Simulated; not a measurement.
**SnC2: the cell at several levels of theory**

Aim: relax SnC2, ordered on the diamond lattice (P-3m1) with 6 atoms a cell with PBE and r2SCAN and see how far the functionals disagree on the cell. This is a trial cell built on a prototype, not taken from a measured structure, and it needn't be the compound's ground state.

The runs shown are made with an electronic-structure code. PAW datasets, plane waves, zero pressure. All values are calculated for a non-magnetic cell, which may be hypothetical.

## (1) The cell

This is the cell as the run starts from it, not yet at rest; its lengths are not the crystal's.

The symmetry is P-3m1 (No. 164, trigonal); a = 3.168 Å, c = 7.760 Å in the conventional setting, 11.24 Å³ an atom. Around C lie 4 C at 1.94 Å; around C lie 3 Sn at 1.94 Å and 1 C at 1.94 Å; around Sn lie 3 C at 1.94 Å and 1 Sn at 1.94 Å.

Coordinates:

```cif
data_structure
_symmetry_space_group_name_H-M 'P 1'
_symmetry_Int_Tables_number 1
_cell_length_a 3.1680
_cell_length_b 3.1680
_cell_length_c 7.7600
_cell_angle_alpha 90.000
_cell_angle_beta 90.000
_cell_angle_gamma 120.000
_cell_volume 67.45
loop_
_atom_site_label
_atom_site_type_symbol
_atom_site_fract_x
_atom_site_fract_y
_atom_site_fract_z
_atom_site_occupancy
C1 C 0.66667 0.33333 0.54167 1
C2 C 0.33333 0.66667 0.20833 1
Sn1 Sn 0.00000 0.00000 0.87500 1
C3 C 0.33333 0.66667 0.45833 1
Sn2 Sn 0.00000 0.00000 0.12500 1
C4 C 0.66667 0.33333 0.79167 1
```

## (2) Relaxation with PBE

File input.yaml:

```yaml
crystal:
  lattice:
    - [3.168006734, 0.0, 0.0]
    - [-1.584003367, 2.743574311, 0.0]
    - [0.0, 0.0, 7.76]
  atoms:
    - { symbol: C, position: [0.6666666667, 0.3333333333, 0.5416666667] }
    - { symbol: C, position: [0.3333333333, 0.6666666667, 0.2083333333] }
    - { symbol: Sn, position: [0.0, 0.0, 0.875] }
    - { symbol: C, position: [0.3333333333, 0.6666666667, 0.4583333333] }
    - { symbol: Sn, position: [0.0, 0.0, 0.125] }
    - { symbol: C, position: [0.6666666667, 0.3333333333, 0.7916666667] }
kpoints:
  mp_grid: { grid: [12, 12, 4] }
hamiltonian:
  xc: pbe
scf:
  occupations: { method: fermi_dirac, width: 0.02 }
relax:
  f_tol: 0.005
  cell: {}
```

The run is started by

```sh
dft run input.yaml --threads 4 --pin off --max-ram 6451MiB --backend cpu --events-out ev --progress --plain --runs-dir out
```

Log:

```text
Warning: RAYON_NUM_THREADS=4 ignored (pool sized by the plan → 4); use --threads N
Engine: dft, aarch64-unknown-linux-gnu
Pseudopotentials: kind: paw
Pseudopotential: C, paw, valence charge 4, recommended cutoff 420 eV (normal), C.paw
Pseudopotential: Sn, paw, valence charge 14, recommended cutoff 420 eV (normal), Sn.paw
Functional definition: PBE
  parameter kappa = 0.804
  parameter beta = 0.06672455060314922
  exchange = pbe_x(kappa = kappa, mu = beta*pi^2/3)
  correlation = pbe_c(beta = beta)
Crystal: 6 atoms, lattice volume = 67.447 Å³
Basis set: ecut = 420 eV, 1333 PW (Γ), exchange–correlation on 48×48×108 points (8 copies of the dense FFT grid, shifted against one another)
Bands: 28, of which v1, the nominal top of the filled ones, is band 22 counted from 1 (21 counted from 0)
Symmetry: 12 space group operations
Space group: P-3m1 (ITA 164), of the structure as read, at distance tolerance 4.1e-5 Å
k-points: 69 of 576
Non-local potential: C, projectors of the file, l = 0: 2, l = 1: 2, l = 2: 1
Non-local potential: Sn, projectors of the file, l = 0: 2, l = 1: 2, l = 2: 2, l = 3: 2
PAW form: soft (Blöchl's): semilocal exchange-correlation on the pseudo side does not see the compensation charge
PAW one-centre angular grid: C, 110 points (default); XC on 64 Gauss nodes
PAW one-centre angular grid: Sn, 590 points (default); XC on 64 Gauss nodes
Initial density: superposition of atomic densities (neutral atoms: chi_scale 0, normalization atom), corrected by the library's trained network
Initial wavefunctions: pseudopotential atomic-orbital guess
Functional: x = pbe(κ = 0.804, μ = 0.2195149727645171), c = pbe(β = 0.06672455060314922)
SCF iter   1: F=—  HF=-13031.645813 eV  |F-HF|=—  |Δ(HF+E_count)|=         —  Δρ=8.60e-3  dr2=3.36e-2  ethr=1.77e-3  ⟨swp⟩=7.5  Hψ=10788  notcnv=0
preconditioner: auto → Resta (q_TF=auto, 2.541 Å⁻¹)  ε∞=3.8  [insulator: Δε(μ)=0.555 eV  Ē_g=17.993 eV  σ=0.020 eV  W_gap=1.00  n_scr=24 (ndim 8)  ℏωp=30.0 eV  f_vac=0.004  D(μ)=0.00/eV (n_scr^D=0)  ε∞_Penn≈3.8]
SCF iter   2: F=—  HF=-13031.640780 eV  |F-HF|=—  |Δ(HF+E_count)|=   5.03e-3  Δρ=4.41e-3  dr2=8.98e-3  ethr=7.63e-5  ⟨swp⟩=2.8  Hψ=3812  notcnv=0  defer=108
SCF iter   3: F=—  HF=-13031.639769 eV  |F-HF|=—  |Δ(HF+E_count)|=   1.01e-3  Δρ=5.45e-4  dr2=1.39e-4  ethr=2.04e-5  ⟨swp⟩=2.1  Hψ=3654  notcnv=0  defer=108
SCF iter   4: F=—  HF=-13031.639827 eV  |F-HF|=—  |Δ(HF+E_count)|=   5.76e-5  Δρ=1.13e-4  dr2=9.65e-6  ethr=3.15e-7  ⟨swp⟩=2.0  Hψ=2629  notcnv=0  defer=108
SCF iter   5: F=—  HF=-13031.639875 eV  |F-HF|=—  |Δ(HF+E_count)|=   4.78e-5  Δρ=3.28e-5  dr2=7.02e-7  ethr=2.19e-8  ⟨swp⟩=2.0  Hψ=3333  notcnv=0  defer=108
SCF iter   6: F=-13031.639875 eV  HF=-13031.639875 eV  |F-HF|=3.75e-8  |Δ(HF+E_count)|=   3.80e-7  Δρ=8.97e-6  dr2=7.39e-8  ethr=2.27e-10  ⟨swp⟩=5.9  Hψ=7955  notcnv=0
SCF 1 converged in 6 iterations: F = -13031.639875 eV  dr2 = 7.39e-8
relax step   1: F+E_penalty+E_count = -13031.63987518 eV  Δ(F+E_penalty+E_count) = +0.000e0 eV  max|allowed force component| = 2.551e1 eV/Å  Δτ_max = 0.0000 Å  P = +74.631 GPa  Ω = 67.447 Å³  (6 SCF iters, dr2 threshold 1.00e-7 eV, accepted)
Crystal: 6 atoms, lattice volume = 71.537 Å³
Basis set: ecut = 420 eV, 1419 PW (Γ), exchange–correlation on 48×48×108 points (8 copies of the dense FFT grid, shifted against one another)
Initial density: handed on by an earlier stage of this run
Initial wavefunctions: those handed on with the density
SCF iter   1: F=—  HF=-13039.456409 eV  |F-HF|=—  |Δ(HF+E_count)|=         —  Δρ=3.77e-2  dr2=1.50e0  ethr=3.10e-3  ⟨swp⟩=9.2  Hψ=10590  notcnv=0
preconditioner: auto → Resta (q_TF=auto, 2.516 Å⁻¹)  ε∞=3.8  [insulator: Δε(μ)=0.058 eV  Ē_g=17.478 eV  σ=0.020 eV  W_gap=0.61  n_scr=24 (ndim 8)  ℏωp=29.1 eV  f_vac=0.000  D(μ)=0.07/eV (n_scr^D=0)  ε∞_Penn≈3.8]
SCF iter   2: F=—  HF=-13039.107636 eV  |F-HF|=—  |Δ(HF+E_count)|=   3.49e-1  Δρ=1.36e-2  dr2=1.01e-1  ethr=3.10e-3  ⟨swp⟩=2.4  Hψ=4297  notcnv=0  defer=106
SCF iter   3: F=—  HF=-13039.084170 eV  |F-HF|=—  |Δ(HF+E_count)|=   2.35e-2  Δρ=3.59e-3  dr2=4.34e-3  ethr=2.30e-4  ⟨swp⟩=3.1  Hψ=3763  notcnv=0  defer=108
SCF iter   4: F=—  HF=-13039.084194 eV  |F-HF|=—  |Δ(HF+E_count)|=   2.44e-5  Δρ=5.00e-4  dr2=1.43e-4  ethr=9.87e-6  ⟨swp⟩=2.0  Hψ=2924  notcnv=0  defer=108
SCF iter   5: F=—  HF=-13039.084273 eV  |F-HF|=—  |Δ(HF+E_count)|=   7.91e-5  Δρ=1.57e-4  dr2=1.27e-5  ethr=3.24e-7  ⟨swp⟩=2.0  Hψ=3450  notcnv=0  defer=108
SCF iter   6: F=—  HF=-13039.084279 eV  |F-HF|=—  |Δ(HF+E_count)|=   5.78e-6  Δρ=3.38e-5  dr2=8.38e-7  ethr=2.90e-8  ⟨swp⟩=2.0  Hψ=3337  notcnv=0  defer=108
SCF iter   7: F=-13039.084280 eV  HF=-13039.084280 eV  |F-HF|=2.66e-8  |Δ(HF+E_count)|=   5.07e-7  Δρ=8.09e-6  dr2=4.26e-8  ethr=1.36e-9  ⟨swp⟩=4.8  Hψ=6445  notcnv=0
SCF 2 converged in 7 iterations: F = -13039.084280 eV  dr2 = 4.26e-8
relax step   2: F+E_penalty+E_count = -13039.08427966 eV  Δ(F+E_penalty+E_count) = -7.444e0 eV  max|allowed force component| = 7.175e0 eV/Å  Δτ_max = 0.1949 Å  P = +33.060 GPa  Ω = 71.537 Å³  energy of the carried Pulay correction = -1.150e-2 eV  (7 SCF iters, dr2 threshold 6.00e-7 eV, accepted)
Crystal: 6 atoms, lattice volume = 74.502 Å³
Basis set: ecut = 420 eV, 1515 PW (Γ), exchange–correlation on 48×48×108 points (8 copies of the dense FFT grid, shifted against one another)
iter 1 solved again at ethr=1.72e-3 eV; its pass at ethr=3.10e-3 eV (dr2=7.57e-1 eV) is discarded
SCF iter   1: F=—  HF=-13042.224421 eV  |F-HF|=—  |Δ(HF+E_count)|=         —  Δρ=3.07e-2  dr2=7.66e-1  ethr=1.72e-3  ⟨swp⟩=1.1  Hψ=12239  notcnv=0
preconditioner: auto → Kerker (q_TF=auto, 2.499 Å⁻¹)  [metal: Δε(μ)=0.008 eV  Ē_g=17.261 eV  σ=0.020 eV  W_gap=0.10  n_scr=24 (ndim 8)  ℏωp=28.5 eV  f_vac=0.000  D(μ)=0.99/eV (n_scr^D=2)]
SCF iter   2: F=—  HF=-13042.101165 eV  |F-HF|=—  |Δ(HF+E_count)|=   1.23e-1  Δρ=1.66e-2  dr2=2.71e-1  ethr=1.72e-3  ⟨swp⟩=2.0  Hψ=2246  notcnv=0
SCF iter   3: F=—  HF=-13042.040356 eV  |F-HF|=—  |Δ(HF+E_count)|=   6.08e-2  Δρ=1.96e-3  dr2=7.32e-3  ethr=6.15e-4  ⟨swp⟩=2.4  Hψ=3002  notcnv=0
SCF iter   4: F=—  HF=-13042.039895 eV  |F-HF|=—  |Δ(HF+E_count)|=   4.61e-4  Δρ=7.34e-4  dr2=1.40e-3  ethr=1.66e-5  ⟨swp⟩=2.5  Hψ=3236  notcnv=0  defer=18
SCF iter   5: F=—  HF=-13042.039738 eV  |F-HF|=—  |Δ(HF+E_count)|=   1.57e-4  Δρ=2.58e-4  dr2=2.06e-4  ethr=3.18e-6  ⟨swp⟩=2.6  Hψ=3072  notcnv=0  defer=18
SCF iter   6: F=—  HF=-13042.039700 eV  |F-HF|=—  |Δ(HF+E_count)|=   3.77e-5  Δρ=9.22e-5  dr2=1.52e-5  ethr=4.68e-7  ⟨swp⟩=2.4  Hψ=2579  notcnv=0  defer=18
SCF iter   7: F=—  HF=-13042.039702 eV  |F-HF|=—  |Δ(HF+E_count)|=   2.09e-6  Δρ=4.13e-5  dr2=1.68e-6  ethr=3.46e-8  ⟨swp⟩=2.2  Hψ=2530  notcnv=0  defer=18
SCF iter   8: F=-13042.039703 eV  HF=-13042.039703 eV  |F-HF|=1.74e-7  |Δ(HF+E_count)|=   4.00e-7  Δρ=1.58e-5  dr2=4.16e-7  ethr=1.36e-9  ⟨swp⟩=5.0  Hψ=6685  notcnv=0
SCF 3 converged in 8 iterations: F = -13042.039703 eV  dr2 = 4.16e-7
relax step   3: F+E_penalty+E_count = -13042.03970271 eV  Δ(F+E_penalty+E_count) = -2.955e0 eV  max|allowed force component| = 4.856e0 eV/Å  Δτ_max = 0.1981 Å  P = +11.671 GPa  Ω = 74.502 Å³  energy of the carried Pulay correction = -1.942e-2 eV  (8 SCF iters, dr2 threshold 6.00e-7 eV, accepted)
[... from here on, the SCF cycles and remarks between the steps are left out ...]
relax step   4: F+E_penalty+E_count = -13043.81285837 eV  Δ(F+E_penalty+E_count) = -1.773e0 eV  max|allowed force component| = 1.475e0 eV/Å  Δτ_max = 0.1980 Å  P = +6.734 GPa  Ω = 75.893 Å³  energy of the carried Pulay correction = -2.302e-2 eV  (8 SCF iters, dr2 threshold 6.00e-7 eV, accepted)
relax step   5: F+E_penalty+E_count = -13044.03670935 eV  Δ(F+E_penalty+E_count) = -2.239e-1 eV  max|allowed force component| = 1.043e0 eV/Å  Δτ_max = 0.1170 Å  P = -2.757 GPa  Ω = 80.634 Å³  energy of the carried Pulay correction = -3.480e-2 eV  (7 SCF iters, dr2 threshold 6.00e-7 eV, accepted)
relax step   6: F+E_penalty+E_count = -13044.06434133 eV  Δ(F+E_penalty+E_count) = -2.763e-2 eV  max|allowed force component| = 3.085e-1 eV/Å  Δτ_max = 0.0208 Å  P = -3.282 GPa  Ω = 82.314 Å³  energy of the carried Pulay correction = -3.880e-2 eV  (7 SCF iters, dr2 threshold 6.00e-7 eV, accepted)
relax step   7: F+E_penalty+E_count = -13044.08731718 eV  Δ(F+E_penalty+E_count) = -2.298e-2 eV  max|allowed force component| = 3.843e-1 eV/Å  Δτ_max = 0.0064 Å  P = +0.016 GPa  Ω = 80.304 Å³  energy of the carried Pulay correction = -3.400e-2 eV  (7 SCF iters, dr2 threshold 6.00e-7 eV, accepted)
relax step   8: F+E_penalty+E_count = -13044.09303594 eV  Δ(F+E_penalty+E_count) = -5.719e-3 eV  max|allowed force component| = 1.914e-1 eV/Å  Δτ_max = 0.0148 Å  P = -0.229 GPa  Ω = 80.273 Å³  energy of the carried Pulay correction = -3.393e-2 eV  (6 SCF iters, dr2 threshold 6.00e-7 eV, accepted)
relax step   9: F+E_penalty+E_count = -13044.09579274 eV  Δ(F+E_penalty+E_count) = -2.757e-3 eV  max|allowed force component| = 6.340e-2 eV/Å  Δτ_max = 0.0060 Å  P = -0.049 GPa  Ω = 80.230 Å³  energy of the carried Pulay correction = -3.382e-2 eV  (5 SCF iters, dr2 threshold 6.00e-7 eV, accepted)
relax step  10: F+E_penalty+E_count = -13044.09615003 eV  Δ(F+E_penalty+E_count) = -3.573e-4 eV  max|allowed force component| = 2.483e-2 eV/Å  Δτ_max = 0.0020 Å  P = +0.002 GPa  Ω = 80.200 Å³  energy of the carried Pulay correction = -3.375e-2 eV  (5 SCF iters, dr2 threshold 2.51e-7 eV, accepted)
relax step  11: F+E_penalty+E_count = -13044.09622863 eV  Δ(F+E_penalty+E_count) = -7.860e-5 eV  max|allowed force component| = 1.531e-3 eV/Å  Δτ_max = 0.0012 Å  P = +0.002 GPa  Ω = 80.182 Å³  energy of the carried Pulay correction = -3.371e-2 eV  (5 SCF iters, dr2 threshold 3.85e-8 eV, accepted)
relax step  12: F+E_penalty+E_count = -13044.14683011 eV  Δ(F+E_penalty+E_count) = -5.060e-2 eV  max|allowed force component| = 4.824e-3 eV/Å  Δτ_max = 0.0000 Å  P = +0.547 GPa  Ω = 80.182 Å³  stress off target by 5.59e-1 GPa  SCF on the basis re-selected at this cell (its energy is not comparable with the rows above)  (8 SCF iters)
relax step  13: F+E_penalty+E_count = -13044.14670239 eV  Δ(F+E_penalty+E_count) = +1.277e-4 eV  max|allowed force component| = 1.274e-2 eV/Å  Δτ_max = 0.0031 Å  P = -0.013 GPa  Ω = 80.617 Å³  energy of the carried Pulay correction = -8.246e-4 eV  (5 SCF iters, dr2 threshold 6.00e-7 eV, accepted)
relax step  14: F+E_penalty+E_count = -13044.14675804 eV  Δ(F+E_penalty+E_count) = -5.565e-5 eV  max|allowed force component| = 4.060e-3 eV/Å  Δτ_max = 0.0006 Å  P = -0.011 GPa  Ω = 80.594 Å³  energy of the carried Pulay correction = -7.807e-4 eV  (5 SCF iters, dr2 threshold 1.01e-8 eV, accepted)
iter 1 solved again at ethr=5.44e-7 eV; its pass at ethr=3.10e-3 eV (dr2=2.39e-4 eV) is discarded
SCF iter   1: F=—  HF=-13044.147542 eV  |F-HF|=—  |Δ(HF+E_count)|=         —  Δρ=2.05e-5  dr2=5.29e-8  ethr=5.44e-7  ⟨swp⟩=3.0  Hψ=14101  notcnv=0
eigensolver tolerance schedule: the retry pair's looser diagonalisation over-reported the residual by 4529.33 of it (diagonalisation noise at 3.88 of the residual, at the tolerance the schedule requests for it); recorded, not acted on — ethr = c·dr2/N_el stays at c = 1.0e-1
preconditioner: auto → Kerker (q_TF=auto, 2.467 Å⁻¹)  [metal: Δε(μ)=0.026 eV  Ē_g=16.836 eV  σ=0.020 eV  W_gap=0.30  n_scr=24 (ndim 8)  ℏωp=27.4 eV  f_vac=0.000  D(μ)=1.38/eV (n_scr^D=4)]
SCF iter   2: F=—  HF=-13044.147553 eV  |F-HF|=—  |Δ(HF+E_count)|=   1.01e-5  Δρ=1.10e-5  dr2=1.81e-8  ethr=1.20e-10  ⟨swp⟩=3.6  Hψ=4225  notcnv=0
SCF iter   3: F=—  HF=-13044.147553 eV  |F-HF|=—  |Δ(HF+E_count)|=   5.38e-8  Δρ=2.32e-6  dr2=4.05e-9  ethr=4.12e-11  ⟨swp⟩=2.0  Hψ=2758  notcnv=0
SCF iter   4: F=—  HF=-13044.147553 eV  |F-HF|=—  |Δ(HF+E_count)|=   1.37e-9  Δρ=6.88e-7  dr2=1.22e-9  ethr=9.21e-12  ⟨swp⟩=1.8  Hψ=2323  notcnv=0
SCF iter   5: F=—  HF=-13044.147553 eV  |F-HF|=—  |Δ(HF+E_count)|=  1.62e-10  Δρ=2.62e-7  dr2=2.49e-10  ethr=2.78e-12  ⟨swp⟩=2.0  Hψ=2249  notcnv=0
SCF iter   6: F=-13044.147553 eV  HF=-13044.147553 eV  |F-HF|=2.73e-11  |Δ(HF+E_count)|=  1.09e-11  Δρ=1.52e-7  dr2=3.16e-11  ethr=1.00e-12  ⟨swp⟩=3.8  Hψ=6941  notcnv=0
SCF 15 converged in 6 iterations: F = -13044.147553 eV  dr2 = 3.16e-11
relax step  15: F+E_penalty+E_count = -13044.14755262 eV  Δ(F+E_penalty+E_count) = -7.946e-4 eV  max|allowed force component| = 4.191e-3 eV/Å  Δτ_max = 0.0000 Å  P = -0.006 GPa  Ω = 80.594 Å³  stress off target by 8.21e-3 GPa  SCF on the basis re-selected at this cell (its energy is not comparable with the rows above)  (6 SCF iters)
basis re-selected at this cell: Δ(F+E_penalty+E_count) = -7.946e-4 eV, ΔP = +0.005 GPa vs the last step (what re-selecting the basis moved, of the pressure what is left beyond the Pulay correction that the steps carried, after the strain that the cell walked since its last selection, with what the two solves' SCF thresholds leave and, on support functions, any second-order correction that the steps lacked; it is no measure of the basis error at this ecutwfc). This SCF's stress stands 8.21e-3 GPa from its target on what of the cell is left free (relax.cell.stress_tol is 5.00e-2 GPa) and its largest allowed force component is 4.19e-3 eV/Å (relax.f_tol is 5.00e-3 eV/Å): within both
SCF converged after 6 iterations
Free energy (F): -13044.147553 eV
Harris-Foulkes:  -13044.147553 eV  (|F-HF|=2.73e-11)
Internal energy: -13044.145804 eV  (E = F + TS)
E sigma→0 (E₀):  -13044.146679 eV
Entropy (-TS):   -0.001748 eV (-0.291 meV/atom)
Fermi energy:    11.554485 eV
--- Per-component energies (eV) ---
  E_band       = -116.675212
  E_kinetic    = 719.379871
  E_local      = -2117.150707  (includes V_loc(G=0)·N_el)
  E_nonlocal   = 44.637723
  E_hartree    = 1203.338022
  E_xc         = -952.000691
  E_vxc        = -424.086996  (∫ρ·V_xc dr)
  E_paw        = -8674.806305  (= ΣΔE_a)
  E_vpaw       = -746.131151  (= ΣTr[D̂ρ^β])
  E_aug_tail   = 0.000021  (compensation charges beyond the density's cutoff)
  E_ewald      = -3267.543738
  E_smearing   = -0.001748  (= −TS)
  E_closure    = 0.000000  (closes the sum)
  Σ components = -13044.147553   (vs F -13044.147553, Δ=0.00e0)
--- Forces (eV/Å), atoms counted from 1 ---
  atom   1  C      0.00000000    -0.00000000     0.00419132
  atom   2  C     -0.00000000    -0.00000000    -0.00007405
  atom   3  Sn     0.00000000    -0.00000000    -0.00296835
  atom   4  C      0.00000000     0.00000000    -0.00419132
  atom   5  Sn    -0.00000000     0.00000000     0.00296835
  atom   6  C     -0.00000000     0.00000000     0.00007405
  max |Σ_I F_I| component: 2.78e-17 eV/Å
--- Stress (GPa, compression-positive) ---
       -0.004877      -0.000000       0.000000
        0.000000      -0.004877      -0.000000
        0.000000      -0.000000      -0.008209
  P = ⅓ Tr σ = -0.0060 GPa (-0.060 kbar)
--- Relaxed structure (13 steps of the walk, 13 accepted, 2 SCFs on fresh bases) ---
  F+E_penalty+E_count = -13044.14755262 eV   max|allowed force component| = 4.191e-3 eV/Å   (the final SCF, on the basis selected at the relaxed cell)
  cell:  # Å, volume = 80.5943 Å³
    - [3.3573720491223797, 6.49521948031236e-34, 5.023996259994541e-17]
    - [-1.6786860245611899, 2.9075694844957973, -2.5119981299972707e-17]
    - [1.2306227306645386e-16, 4.0100017328431174e-33, 8.25609435643768]
  atoms:
    - { symbol: C, position: [0.6666666666666666, 0.3333333333333333, 0.5378745725641874] }
    - { symbol: C, position: [0.33333333333333337, 0.6666666666666666, 0.28544108002610047] }
    - { symbol: Sn, position: [-1.5345943734323903e-17, -2.2839434410998826e-33, 0.8261304456962396] }
    - { symbol: C, position: [0.3333333333333333, 0.6666666666666666, 0.4621254274358125] }
    - { symbol: Sn, position: [1.53459437343239e-17, 2.3199563962091708e-33, 0.1738695543037604] }
    - { symbol: C, position: [0.6666666666666666, 0.3333333333333333, 0.7145589199738995] }
```

Wall time 28 s (4 threads of Arm Neoverse V1, shared host); peak memory 0.47 GiB.

Step by step:

```tsv
step	energy change (meV/atom)	largest force (eV/Å)	pressure (GPa)	volume (Å³/atom)
1	0.0	25.5125	74.63	11.241
2	-1240.7	7.1754	33.06	11.923
3	-1733.3	4.8564	11.67	12.417
4	-2028.8	1.4754	6.73	12.649
5	-2066.1	1.0426	-2.76	13.439
6	-2070.7	0.3085	-3.28	13.719
7	-2074.6	0.3843	0.02	13.384
8	-2075.5	0.1914	-0.23	13.379
9	-2076.0	0.0634	-0.05	13.372
10	-2076.0	0.0248	0.00	13.367
11	-2076.1	0.0015	0.00	13.364
12	-2084.5	0.0048	0.55	13.364
13	-2084.5	0.0127	-0.01	13.436
14	-2084.5	0.0041	-0.01	13.432
15	-2084.6	0.0042	-0.01	13.432
```

Steps 12, 15 solve the same cell on a plane-wave basis chosen anew, so the energy can jump there without a move.

The table lists every geometry solved, with passes on a fresh basis, whose energies don't compare exactly with the rows above.

|  | before | after | change |
| --- | --- | --- | --- |
| a (Å) | 3.168 | 3.357 | +5.98 % |
| c (Å) | 7.760 | 8.256 | +6.39 % |
| volume (Å³/atom) | 11.241 | 13.432 | +19.49 % |
| shortest distance (Å) | 1.940 | 1.459 | -24.81 % |
| space group | P-3m1 | P-3m1 | same |

(Part 1 of 2 ends here.)
